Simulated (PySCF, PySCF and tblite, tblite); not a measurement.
# C₆H₁₆O₂Si: conformers and averaged spectra, part 4 of 4

PySCF and tblite. Atoms count from 0.

## 16. Single-point energy, conformer 3: LC-wPBE/6-31+G*

The job: settings as JSON, then the geometry in Å.

```
{"job": {"xc": "LC-wPBE", "basis": "6-31+G*", "kind": "sp"}, "charge": 0, "multiplicity": 1}
C     -2.784886     1.859567     0.063350
C     -1.816608     0.894695     0.731594
O     -1.348197    -0.028575    -0.219007
Si    -0.083913    -1.058828    -0.097399
C     -0.198161    -2.260618     1.366403
C     -0.128823    -1.898555    -1.798187
O      1.320966    -0.289529     0.233031
C      1.942801     0.743069    -0.489902
C      3.037742     1.367496     0.362445
H     -2.278541     2.410193    -0.725272
H     -3.608512     1.305138    -0.378275
H     -3.176611     2.561803     0.794403
H     -0.972249     1.441729     1.168363
H     -2.321031     0.351333     1.539790
H     -0.122051    -1.740424     2.316379
H      0.590419    -3.003753     1.337916
H     -1.147158    -2.786339     1.350417
H      0.728283    -2.552758    -1.919027
H     -0.107362    -1.170041    -2.602942
H     -1.022116    -2.499049    -1.926069
H      2.370291     0.328054    -1.410721
H      1.200957     1.499611    -0.773246
H      3.546079     2.149069    -0.195945
H      3.757881     0.606092     0.649574
H      2.609865     1.794765     1.265700
```

The log of the run:

```text
coarse grid: 20232 points
cycle   1  E = -677.9368521152  dE =  1.247e+00  |g| = 8.770e-01  |ddm| = 4.576e+00
cycle   2  E = -677.9465829945  dE = -9.731e-03  |g| = 9.132e-01  |ddm| = 1.653e+00
cycle   3  E = -678.0933231667  dE = -1.467e-01  |g| = 6.574e-02  |ddm| = 7.564e-01
cycle   4  E = -678.0943934351  dE = -1.070e-03  |g| = 2.836e-02  |ddm| = 1.371e-01
cycle   5  E = -678.0946102725  dE = -2.168e-04  |g| = 4.121e-03  |ddm| = 4.825e-02
cycle   6  E = -678.0946140242  dE = -3.752e-06  |g| = 7.544e-04  |ddm| = 1.086e-02
final grid: 187544 points
cycle   7  E = -677.9809479116  dE = -6.120e-05  |g| = 6.079e-03  |ddm| = 5.309e-02
cycle   8  E = -677.9809533677  dE = -5.456e-06  |g| = 4.599e-03  |ddm| = 1.076e-02
cycle   9  E = -677.9809581487  dE = -4.781e-06  |g| = 6.266e-04  |ddm| = 3.702e-03
cycle  10  E = -677.9809579876  dE =  1.611e-07  |g| = 3.370e-04  |ddm| = 1.008e-03
cycle  11  E = -677.9809582611  dE = -2.735e-07  |g| = 2.736e-05  |ddm| = 6.002e-04
cycle  12  E = -677.9809582614  dE = -3.411e-10  |g| = 9.353e-06  |ddm| = 1.323e-04
converged SCF energy = -677.9809582614
```

Wall time 31 s (1 thread of Intel Xeon 6975P-C, shared host); peak memory 0.82 GiB.

Key values: HOMO -10.41 eV, LUMO 1.50 eV; dipole 0.94 D.

## 17. Shieldings, conformer 4: B97-D/6-31G*

The job: settings as JSON, then the geometry in Å.

```
{"job": {"xc": "B97-D", "basis": "6-31G*", "kind": "nmr", "pop": false}, "charge": 0, "multiplicity": 1}
C     -2.758142     1.664378    -0.951468
C     -2.077497     0.844021     0.134870
O     -1.388782    -0.230617    -0.450731
Si    -0.059170    -1.043325     0.037986
C     -0.201041    -1.511083     1.885631
C      0.045285    -2.521536    -1.127604
O      1.329439    -0.230365    -0.240109
C      1.775017     1.003948     0.257695
C      3.228178     1.216062    -0.140167
H     -3.437564     1.032781    -1.516959
H     -3.315903     2.484308    -0.506750
H     -2.013862     2.066574    -1.633821
H     -1.387769     1.477247     0.706503
H     -2.825731     0.444619     0.831292
H     -0.303249    -0.626144     2.510887
H      0.673516    -2.053560     2.231342
H     -1.067751    -2.137790     2.072671
H     -0.726721    -3.246752    -0.900051
H      1.005646    -3.013781    -1.035408
H     -0.077733    -2.217337    -2.160253
H      1.151015     1.807493    -0.154865
H      1.676200     1.023603     1.350434
H      3.844062     0.422679     0.274355
H      3.581777     2.174659     0.230260
H      3.319845     1.194065    -1.222498
```

The log of the run:

```text
coarse grid: 20232 points
cycle   1  E = -677.7660875099  dE =  6.949e-01  |g| = 1.206e+00  |ddm| = 4.304e+00
cycle   2  E = -677.0672074297  dE =  6.989e-01  |g| = 2.175e+00  |ddm| = 3.769e+00
cycle   3  E = -678.0625970819  dE = -9.954e-01  |g| = 3.071e-01  |ddm| = 2.911e+00
cycle   4  E = -678.0835760943  dE = -2.098e-02  |g| = 7.606e-02  |ddm| = 3.464e-01
cycle   5  E = -678.0849530596  dE = -1.377e-03  |g| = 1.124e-02  |ddm| = 6.907e-02
cycle   6  E = -678.0849844195  dE = -3.136e-05  |g| = 2.657e-03  |ddm| = 1.459e-02
cycle   7  E = -678.0849859484  dE = -1.529e-06  |g| = 1.180e-03  |ddm| = 3.487e-03
final grid: 187544 points
cycle   8  E = -677.9858508586  dE = -7.464e-05  |g| = 6.010e-03  |ddm| = 3.253e-02
cycle   9  E = -677.9858338514  dE =  1.701e-05  |g| = 1.113e-02  |ddm| = 1.502e-02
cycle  10  E = -677.9858577933  dE = -2.394e-05  |g| = 1.124e-03  |ddm| = 1.033e-02
cycle  11  E = -677.9858580724  dE = -2.790e-07  |g| = 2.386e-04  |ddm| = 1.203e-03
cycle  12  E = -677.9858580839  dE = -1.151e-08  |g| = 9.744e-05  |ddm| = 2.930e-04
cycle  13  E = -677.9858580857  dE = -1.826e-09  |g| = 2.837e-05  |ddm| = 1.024e-04
cycle  14  E = -677.9858580859  dE = -1.585e-10  |g| = 6.785e-06  |ddm| = 3.082e-05
converged SCF energy = -677.9858580859

GIAO shielding tensors (ppm)
atom      isotropic    diamagn.    paramagn.     s11        s22        s33       span
  0 C      171.137     248.914     -77.777    155.352    168.718    189.341     33.989
  1 C      130.800     242.821    -112.021    103.617    118.813    169.971     66.354
  2 O      264.874     393.807    -128.933    213.160    270.884    310.579     97.419
  3 Si     419.787     882.847    -463.060    408.777    409.844    440.741     31.964
  4 C      194.745     253.167     -58.423    186.189    198.171    199.874     13.685
  5 C      191.052     252.147     -61.095    184.818    188.292    200.046     15.228
  6 O      259.820     393.067    -133.247    201.384    271.093    306.983    105.598
  7 C      131.647     244.239    -112.593    104.352    120.417    170.170     65.818
  8 C      171.030     248.645     -77.615    154.753    168.721    189.615     34.863
  9 H       31.055      30.040       1.014     27.664     29.577     35.923      8.259
 10 H       31.590      29.430       2.160     28.004     28.966     37.800      9.795
 11 H       31.072      31.408      -0.336     27.415     30.650     35.152      7.737
 12 H       28.141      33.278      -5.137     22.741     29.393     32.290      9.549
 13 H       28.207      30.696      -2.489     22.803     28.820     32.999     10.197
 14 H       32.207      33.418      -1.211     28.229     30.819     37.574      9.345
 15 H       32.725      31.541       1.184     28.705     30.319     39.151     10.446
 16 H       32.712      31.412       1.300     28.873     30.251     39.011     10.138
 17 H       32.863      30.905       1.959     28.755     30.725     39.110     10.355
 18 H       32.755      31.293       1.461     28.471     30.887     38.906     10.436
 19 H       32.450      32.101       0.350     28.415     30.521     38.415     10.000
 20 H       28.067      32.996      -4.930     21.876     29.986     32.338     10.462
 21 H       28.183      32.554      -4.372     22.737     29.462     32.349      9.612
 22 H       31.171      30.207       0.964     27.605     30.128     35.780      8.175
 23 H       31.581      29.367       2.214     27.944     29.064     37.736      9.792
 24 H       31.065      30.490       0.575     27.634     29.857     35.705      8.070
```

Wall time 32 s (1 thread of Intel Xeon 6975P-C, shared host); peak memory 0.81 GiB.

In short: HOMO -5.94 eV, LUMO 1.27 eV; dipole 1.80 D.

## 18. Single-point energy, conformer 4: LC-wPBE/6-31+G*

Changed since step 17:

```diff
@@ -1,2 +1,2 @@
-{"job": {"xc": "B97-D", "basis": "6-31G*", "kind": "nmr", "pop": false}, "charge": 0, "multiplicity": 1}
+{"job": {"xc": "LC-wPBE", "basis": "6-31+G*", "kind": "sp"}, "charge": 0, "multiplicity": 1}
 C     -2.758142     1.664378    -0.951468
```

The log of the run:

```text
coarse grid: 20232 points
cycle   1  E = -677.9330698928  dE =  1.252e+00  |g| = 8.830e-01  |ddm| = 4.758e+00
cycle   2  E = -677.9403874832  dE = -7.318e-03  |g| = 9.250e-01  |ddm| = 1.799e+00
cycle   3  E = -678.0914710046  dE = -1.511e-01  |g| = 6.596e-02  |ddm| = 9.064e-01
cycle   4  E = -678.0925491816  dE = -1.078e-03  |g| = 2.888e-02  |ddm| = 1.501e-01
cycle   5  E = -678.0927707917  dE = -2.216e-04  |g| = 3.949e-03  |ddm| = 5.313e-02
cycle   6  E = -678.0927760604  dE = -5.269e-06  |g| = 8.162e-04  |ddm| = 1.233e-02
final grid: 187544 points
cycle   7  E = -677.9787561641  dE = -6.179e-05  |g| = 6.029e-03  |ddm| = 5.599e-02
cycle   8  E = -677.9787618084  dE = -5.644e-06  |g| = 4.556e-03  |ddm| = 1.355e-02
cycle   9  E = -677.9787662937  dE = -4.485e-06  |g| = 6.288e-04  |ddm| = 3.823e-03
cycle  10  E = -677.9787664065  dE = -1.128e-07  |g| = 3.399e-04  |ddm| = 1.273e-03
cycle  11  E = -677.9787664034  dE =  3.116e-09  |g| = 2.774e-05  |ddm| = 8.189e-04
cycle  12  E = -677.9787664037  dE = -3.677e-10  |g| = 8.380e-06  |ddm| = 1.635e-04
converged SCF energy = -677.9787664037
```

Wall time 31 s (1 thread of Intel Xeon 6975P-C, shared host); peak memory 0.82 GiB.

In short: HOMO -10.34 eV, LUMO 1.42 eV; dipole 2.14 D.

## 19. Averages: properties at B97-D/6-31G*

The job: settings as JSON, then the geometry in Å.

```
{"job": {"study": "conf", "smiles": "CCO[Si](C)(C)OCC", "search": {"seed": 4679, "n_embed": 200, "ff_keep": 26, "window": 3.0, "nmax": 10, "temps": [250, 273.15, 298.15, 323.15, 373.15], "t_ref": 298.15, "order": 0.001}, "level": {"nmr": {"xc": "B97-D", "basis": "6-31G*"}, "sp": {"xc": "LC-wPBE", "basis": "6-31+G*"}, "change": "B97-D/6-31G*; energies LC-wPBE/6-31+G*", "top": 4}, "kind": "conf"}, "charge": 0, "multiplicity": 1}
C     -2.784886     1.859567     0.063350
C     -1.816608     0.894695     0.731594
O     -1.348197    -0.028575    -0.219007
Si    -0.083913    -1.058828    -0.097399
C     -0.198161    -2.260618     1.366403
C     -0.128823    -1.898555    -1.798187
O      1.320966    -0.289529     0.233031
C      1.942801     0.743069    -0.489902
C      3.037742     1.367496     0.362445
H     -2.278541     2.410193    -0.725272
H     -3.608512     1.305138    -0.378275
H     -3.176611     2.561803     0.794403
H     -0.972249     1.441729     1.168363
H     -2.321031     0.351333     1.539790
H     -0.122051    -1.740424     2.316379
H      0.590419    -3.003753     1.337916
H     -1.147158    -2.786339     1.350417
H      0.728283    -2.552758    -1.919027
H     -0.107362    -1.170041    -2.602942
H     -1.022116    -2.499049    -1.926069
H      2.370291     0.328054    -1.410721
H      1.200957     1.499611    -0.773246
H      3.546079     2.149069    -0.195945
H      3.757881     0.606092     0.649574
H      2.609865     1.794765     1.265700
```

The log of the run:

```text
conformer  sym    E(xTB)   E(DFT)   G(298.15 K)  weight  dipole/D
    1     C1      0.061    1.286    1.068   0.1118    1.422
    2     C2v     0.000    4.432    5.149   0.0001    1.828
    3     C2      0.749    0.000    0.000   0.6784    0.938
    4     C1      2.030    1.347    0.696   0.2097    2.143

mean shielding (ppm) by class
class atoms           250 K   273.15 K   298.15 K   323.15 K   373.15 K
  0 C  0,8          171.411      171.4     171.39    171.381    171.365
  1 C  1,7          132.574    132.533    132.492    132.455    132.394
  2 O  2,6          269.571    269.389    269.209    269.048     268.78
  3 Si 3            417.596    417.692    417.789    417.876    418.023
  4 C  4,5           192.47    192.488    192.505    192.521    192.548
  5 H  9,10,11       31.262     31.262     31.263     31.263     31.263
  6 H  12,13,20      28.218     28.217     28.216     28.215     28.213
  7 H  14,15,16      32.619     32.619     32.618     32.618     32.617
```

Run time: 4.1 min. Hardware: 1 thread of Intel Xeon 6975P-C, shared host. This counts the runs that the step sums up.

Against the first level, at 298 K (shifts, ppm; largest changes first):

| atoms | B3LYP/6-31G* | B97-D/6-31G* | change |
| --- | --- | --- | --- |
| Si3 | -10.1 | -8.9 | +1.2 |
| C1, C7 | 57.7 | 58.9 | +1.2 |
| O2, O6 | 50.6 | 51.0 | +0.4 |
| C0, C8 | 19.8 | 20.0 | +0.2 |
| H12, H13, H20, H21 | 4.23 | 4.31 | +0.08 |
| H9, H10, H11 and 3 more | 1.27 | 1.26 | -0.01 |
| C4, C5 | -1.1 | -1.1 | +0.0 |
| H14, H15, H16 and 3 more | -0.09 | -0.09 | -0.00 |

Weights: from B3LYP/6-31G* energies 1: 9 %, 2: 0 %, 3: 66 %, 4: 25 %; from LC-wPBE/6-31+G* energies 1: 11 %, 2: 0 %, 3: 68 %, 4: 21 % (with a dispersion term where the level has one and the same thermal terms, so they don't follow from the SCF energies alone). Times: 1.7 min and 4.1 min.

## 20. Results

The summary covers parts 1 to 4.

| quantity | value |
| --- | --- |
| conformers | 4; the first in weight is no. 3 (C2), 66 % at 298 K |
| root-mean-square dipole | 1.20 D |
| averaged $^{13}$C shifts (B3LYP/6-31G*) | 57.7, 19.8, -1.1 ppm |
| averaged $^{1}$H shifts (B3LYP/6-31G*) | 4.23, 1.27, -0.09 ppm |
| averaged $^{29}$Si shifts (B3LYP/6-31G*) | -10.1 ppm |

What this shows: At 298 K conformer 3 holds 66 % of the ensemble (75 % at 250 K, 56 % at 373 K). xTB puts no. 2 lowest, DFT no. 3. Among conformers over 5 %, C1, C7 differ by 1.8 ppm, while the average moves by 0.2 ppm from 250 to 373 K. Between B3LYP/6-31G* and B97-D/6-31G*, Si3 changes most, by 1.2 ppm; the energies behind both averages, dispersion terms included where typed, rank the same conformer first.
